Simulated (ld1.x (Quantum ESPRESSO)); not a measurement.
# A PAW potential for ytterbium, from input to tests

Do these settings give a usable potential? It is generated, then checked for transferability, scattering, ghosts and hardness.

Program: ld1.x (Quantum ESPRESSO) 7.5. Reference atom: PBEsol, scalar-relativistic, spherical and spin-unpolarised. All values are calculated.

## 1. The design

Typed settings, in words:

* element: ytterbium (Yb, Z = 70)
* type: PAW
* frozen core: [Kr] 4d10
* valence charge: 24
* reference configuration: 4f14 5s2 5p6 5d0 6s2 6p0
* partial waves: 5s (bound): rcut 1.70, rcutus 2.00 bohr; 6s (bound): rcut 1.70, rcutus 2.00 bohr; 5p (bound): rcut 1.95, rcutus 2.05 bohr; 6p (bound, empty): rcut 1.95, rcutus 2.05 bohr; 5d (bound, empty): rcut 1.90, rcutus 2.15 bohr; 5d channel at 0.5 Ry: rcut 1.90, rcutus 2.15 bohr; 4f (bound): rcut 0.75, rcutus 1.00 bohr; 4f channel at 0.75 Ry: rcut 0.75, rcutus 1.00 bohr
* local potential: all-electron potential smoothed inside 0.90 bohr (lloc = -1)
* core correction: Bessel-smoothed model core, default radius (core density twice the valence density)
* augmentation charge: PSQ, inside the norm-conserving radii

The outer shells as boxes (Hund's rule for the drawing; the calculation is spin-unpolarised):

```
[Kr] core
4d [↑↓][↑↓][↑↓][↑↓][↑↓]
4f [↑↓][↑↓][↑↓][↑↓][↑↓][↑↓][↑↓]
5s [↑↓]
5p [↑↓][↑↓][↑↓]
5d [  ][  ][  ][  ][  ]
6s [↑↓]
6p [  ][  ][  ]
```

An earlier all-electron run gives the scale for the radii.

All-electron outer shells of the reference configuration (PBEsol, scalar-relativistic, ld1.x):

```
shell  level (eV)  outermost node (bohr)  outermost maximum (bohr)
   4p     -337.91                   0.26                      0.48
   4d     -177.80                   0.24                      0.49
   5s      -54.97                   0.58                      1.07
   5p      -27.46                   0.62                      1.24
   6s       -3.94                   1.46                      3.28
   4f       -3.06                      –                      0.49
   6p       -1.08                   1.81                      4.66
   5d       -0.68                   0.70                      2.12
```

## 2. Generating the potential

Yb.in

```
 &input
   title='Yb', zed=70., rel=1, dft='PBESOL', iswitch=3,
   config='[Xe] 4f14 5d0 6s2 6p0',
   nld=4, rlderiv=2.35, eminld=-6.0, emaxld=5.0, deld=0.02
 /
 &inputp
   pseudotype=3, lpaw=.true., tm=.true., lloc=-1, rcloc=0.90,
   nlcc=.true., new_core_ps=.true.,
   which_augfun='PSQ', rmatch_augfun_nc=.true.,
   file_pseudopw='Yb.UPF', file_wfcaegen='ae.wfc', file_wfcncgen='nc.wfc', file_beta='beta', file_chi='chi', file_wfcusgen='us.wfc'
 /
8
5S  1  0   2.00   0.00  1.70  2.00  0.0
6S  2  0   2.00   0.00  1.70  2.00  0.0
5P  2  1   6.00   0.00  1.95  2.05  0.0
6P  3  1   0.00   0.00  1.95  2.05  0.0
5D  3  2   0.00   0.00  1.90  2.15  0.0
5D  3  2   0.00   0.50  1.90  2.15  0.0
4F  4  3  14.00   0.00  0.75  1.00  0.0
4F  4  3   0.00   0.75  0.75  1.00  0.0
 &test
   configts(1)='4f14 5s2 5p6 5d0 6s2 6p0'
 /
```

Command:

```bash
ld1.x < Yb.in > Yb.out
```

What the program wrote to Yb.out (without the banner and most projector matrices):

```text
     Program LD1 v.7.5
     --------------------------- All-electron run ----------------------------

     Yb
     scalar relativistic calculation

     atomic number is 70.00
     dft =PBESOL   lsd =0 sic =0 latt =0  beta=0.20 tr2=1.0E-14
     Exchange-correlation= PBESOL
                           (   1   4  10   8   0   0   0)
     mesh =1269 r(mesh) =  99.63413 a.u. xmin = -7.00 dx = 0.01250
     1 Ry =  13.60569312 eV, c = 137.03599908

     n l     nl                  e(Ry)          e(Ha)          e(eV)
     1 0     1S 1( 2.00)     -4499.7418     -2249.8709    -61222.1055
     2 0     2S 1( 2.00)      -762.3879      -381.1940    -10372.8161
     2 1     2P 1( 6.00)      -671.9551      -335.9775     -9142.4144
     3 0     3S 1( 2.00)      -171.8240       -85.9120     -2337.7846
     3 1     3P 1( 6.00)      -144.5695       -72.2848     -1966.9685
     4 0     4S 1( 2.00)       -33.7819       -16.8909      -459.6255
     4 1     4P 1( 6.00)       -24.8361       -12.4180      -337.9119
     3 2     3D 1(10.00)      -111.3884       -55.6942     -1515.5160
     5 0     5S 1( 2.00)        -4.0404        -2.0202       -54.9721
     5 1     5P 1( 6.00)        -2.0182        -1.0091       -27.4595
     4 2     4D 1(10.00)       -13.0682        -6.5341      -177.8024
     4 3     4F 1(14.00)        -0.2249        -0.1124        -3.0596
     5 2     5D 1( 0.00)        -0.0499        -0.0249        -0.6784
     6 0     6S 1( 2.00)        -0.2893        -0.1447        -3.9362
     6 1     6P 1( 0.00)        -0.0797        -0.0398        -1.0841

     final scf error:  7.7E-15 reached in  34 iterations

     Etot =  -28110.876065 Ry,  -14055.438033 Ha, -382467.953163 eV

     Ekin =   30636.252158 Ry,   15318.126079 Ha,  416827.445300 eV
     Encl =  -69211.796673 Ry,  -34605.898336 Ha, -941674.466021 eV
     Eh   =   11041.470558 Ry,    5520.735279 Ha,  150226.860045 eV
     Exc  =    -576.802109 Ry,    -288.401054 Ha,   -7847.792487 eV

     normalization and overlap integrals

     s(1S/1S) =  1.000000  <r> =   0.0197  <r2> =    0.0005  r(max) =   0.0123
     s(2S/2S) =  1.000000  <r> =   0.0833  <r2> =    0.0082  r(max) =   0.0708
     s(2P/2P) =  1.000000  <r> =   0.0742  <r2> =    0.0067  r(max) =   0.0572
     s(3S/3S) =  1.000000  <r> =   0.2168  <r2> =    0.0537  r(max) =   0.1997
     s(3P/3P) =  1.000000  <r> =   0.2163  <r2> =    0.0542  r(max) =   0.1972
     s(4S/4S) =  1.000000  <r> =   0.4880  <r2> =    0.2689  r(max) =   0.4557
     s(4P/4P) =  1.000000  <r> =   0.5184  <r2> =    0.3059  r(max) =   0.4790
     s(3D/3D) =  1.000000  <r> =   0.1961  <r2> =    0.0451  r(max) =   0.1595
     s(5S/5S) =  1.000000  <r> =   1.2080  <r2> =    1.6462  r(max) =   1.0661
     s(5P/5P) =  1.000000  <r> =   1.4507  <r2> =    2.4070  r(max) =   1.2386
     s(4D/4D) =  1.000000  <r> =   0.5602  <r2> =    0.3646  r(max) =   0.4912
     s(4F/4F) =  1.000001  <r> =   0.7912  <r2> =    0.8859  r(max) =   0.4851
     s(5D/5D) =  1.000000  <r> =   3.8321  <r2> =   19.6663  r(max) =   2.1202
     s(6S/6S) =  1.000000  <r> =   3.9084  <r2> =   17.4593  r(max) =   3.2838
     s(6P/6P) =  1.000000  <r> =   5.7870  <r2> =   39.0182  r(max) =   4.6600

     ------------------------ End of All-electron run ------------------------

     --------------------- Generating PAW atomic setup --------------------

      Generating local potential from pseudized AE potential:
      Matching radius rcloc =   0.9000

      Local pseudo, rcloc= 0.906 Estimated cut-off energy=    30.31 Ry

      Computing core charge for nlcc:

       r > 0.60 : true rho core
      Core charge pseudized with two Bessel functions
      Integrated core pseudo-charge :  26.36
      Wfc-us  5S rcutus= 2.017  Estimated cut-off energy=    13.63 Ry
      Wfc-us  6S rcutus= 2.017  Estimated cut-off energy=    27.59 Ry
      Wfc-us  5P rcutus= 2.068  Estimated cut-off energy=    19.52 Ry
      Wfc-us  6P rcutus= 2.068  Estimated cut-off energy=    34.23 Ry
      Wfc-us  5D rcutus= 2.174  Estimated cut-off energy=    23.48 Ry
      Wfc-us  5D rcutus= 2.174  Estimated cut-off energy=    24.83 Ry
      Wfc-us  4F rcutus= 1.002  Estimated cut-off energy=   157.24 Ry
      Wfc-us  4F rcutus= 1.002  Estimated cut-off energy=   166.02 Ry

     Required augmentation: PSQ   radius:    2.150000

     Q pseudized with Bessel functions
     Expected ecutrho=     993.8084 due to l1=  3   l2=  3

     Estimated PAW energy =-1002.748479 Ryd

     The PAW screened D coefficients
    18.98724    10.39970     0.00000     0.00000     0.00000     0.00000
     0.00000     0.00000
    10.39970     5.42855     0.00000     0.00000     0.00000     0.00000
     0.00000     0.00000
     0.00000     0.00000     3.35904     1.25255     0.00000     0.00000
     0.00000     0.00000
     0.00000     0.00000     1.25255     0.40707     0.00000     0.00000
     0.00000     0.00000
     0.00000     0.00000     0.00000     0.00000     0.18437     0.21008
     0.00000     0.00000
     0.00000     0.00000     0.00000     0.00000     0.21008     0.24178
     0.00000     0.00000
     0.00000     0.00000     0.00000     0.00000     0.00000     0.00000
    -3.18706    -1.74605
     0.00000     0.00000     0.00000     0.00000     0.00000     0.00000
    -1.74605    -0.94373

     The PAW descreened D coefficients (US)
     6.22133    -1.27737     0.00000     0.00000     0.00000     0.00000
     0.00000     0.00000
    -1.27737     0.33027     0.00000     0.00000     0.00000     0.00000
     0.00000     0.00000
     0.00000     0.00000     3.74913    -0.17339     0.00000     0.00000
     0.00000     0.00000
     0.00000     0.00000    -0.17339    -0.28941     0.00000     0.00000
     0.00000     0.00000
     0.00000     0.00000     0.00000     0.00000     0.45916     0.48604
     0.00000     0.00000
     0.00000     0.00000     0.00000     0.00000     0.48604     0.52829
     0.00000     0.00000
     0.00000     0.00000     0.00000     0.00000     0.00000     0.00000
    16.68433    10.39754
     0.00000     0.00000     0.00000     0.00000     0.00000     0.00000
    10.39754     6.47382

     ------------------- End of pseudopotential generation -------------------

     [... the all-electron block is printed once more ...]


     Computing logarithmic derivative in   2.35791
     Computing logarithmic derivative in   2.35791
     Computing the partial wave expansion
     R is outside the sphere for l=    0 j= 0.00
     R is outside the sphere for l=    0 j= 0.00
     R is outside the sphere for l=    1 j= 0.00
     R is outside the sphere for l=    1 j= 0.00
     R is outside the sphere for l=    2 j= 0.00
     R is outside the sphere for l=    2 j= 0.00
     R is outside the sphere for l=    3 j= 0.00
     R is outside the sphere for l=    3 j= 0.00

     ---------------------- Testing the pseudopotential ----------------------

     Yb
     scalar relativistic calculation

     atomic number is 70.00   valence charge is 24.00
     dft = SLA  PW   PSX  PSC   lsd =0 sic =0 latt =0  beta=0.20 tr2=1.0E-14
     mesh =1269 r(mesh) =  99.63413 xmin = -7.00 dx = 0.01250

     n l     nl             e AE (Ry)        e PS (Ry)    De AE-PS (Ry)
     4 3     4F   1(14.00)       -0.22488       -0.22523        0.00035
     1 0     5S   1( 2.00)       -4.04038       -4.04068        0.00031
     2 1     5P   1( 6.00)       -2.01824       -2.01851        0.00028
     3 2     5D   1( 0.00)       -0.04986       -0.04999        0.00013
     2 0     6S   1( 2.00)       -0.28930       -0.28940        0.00010
     3 1     6P   1( 0.00)       -0.07968       -0.07975        0.00007

     eps = 4.5E-15  iter = 13

     Etot =  -28110.876065 Ry,  -14055.438033 Ha, -382467.953163 eV
     Etotps = -1002.748334 Ry,    -501.374167 Ha,  -13643.086111 eV

     Ekin =     893.038282 Ry,     446.519141 Ha,   12150.404808 eV
     Encl =   -1798.731688 Ry,    -899.365844 Ha,  -24472.991364 eV
     Ehrt =     479.746649 Ry,     239.873325 Ha,    6527.285684 eV
     Ecxc =    -576.801576 Ry,    -288.400788 Ha,   -7847.785240 eV
     (Ecc =    -110.081167 Ry,     -55.040583 Ha,   -1497.730574 eV)

     ---------------------- End of pseudopotential test ----------------------
```

Wall time 3 s (1 thread of Neoverse-V2, shared host). This counts the later configuration tests of the new file too.

All-electron and pseudo partial waves u(r) = r·R(r), from the program's wave files:

```csv
r (bohr),6p AE,6p PS
0.108,-0.0338,-0.0079
0.215,-0.0324,-0.0301
0.322,0.0692,-0.0637
0.430,0.0946,-0.1045
0.538,0.0488,-0.1470
0.645,-0.0212,-0.1852
0.752,-0.0862,-0.2151
0.860,-0.1344,-0.2336
0.968,-0.1626,-0.2387
1.075,-0.1727,-0.2306
1.182,-0.1682,-0.2111
1.290,-0.1524,-0.1824
1.398,-0.1284,-0.1476
1.505,-0.0990,-0.1099
1.612,-0.0662,-0.0714
1.720,-0.0312,-0.0329
1.828,0.0047,0.0044
1.935,0.0402,0.0402
2.042,0.0750,0.0750
2.150,0.1090,0.1090
2.258,0.1415,0.1415
2.365,0.1722,0.1722
2.472,0.2013,0.2013
2.580,0.2288,0.2288
2.688,0.2546,0.2546
2.795,0.2784,0.2784
```

[end of part 1 of 2]
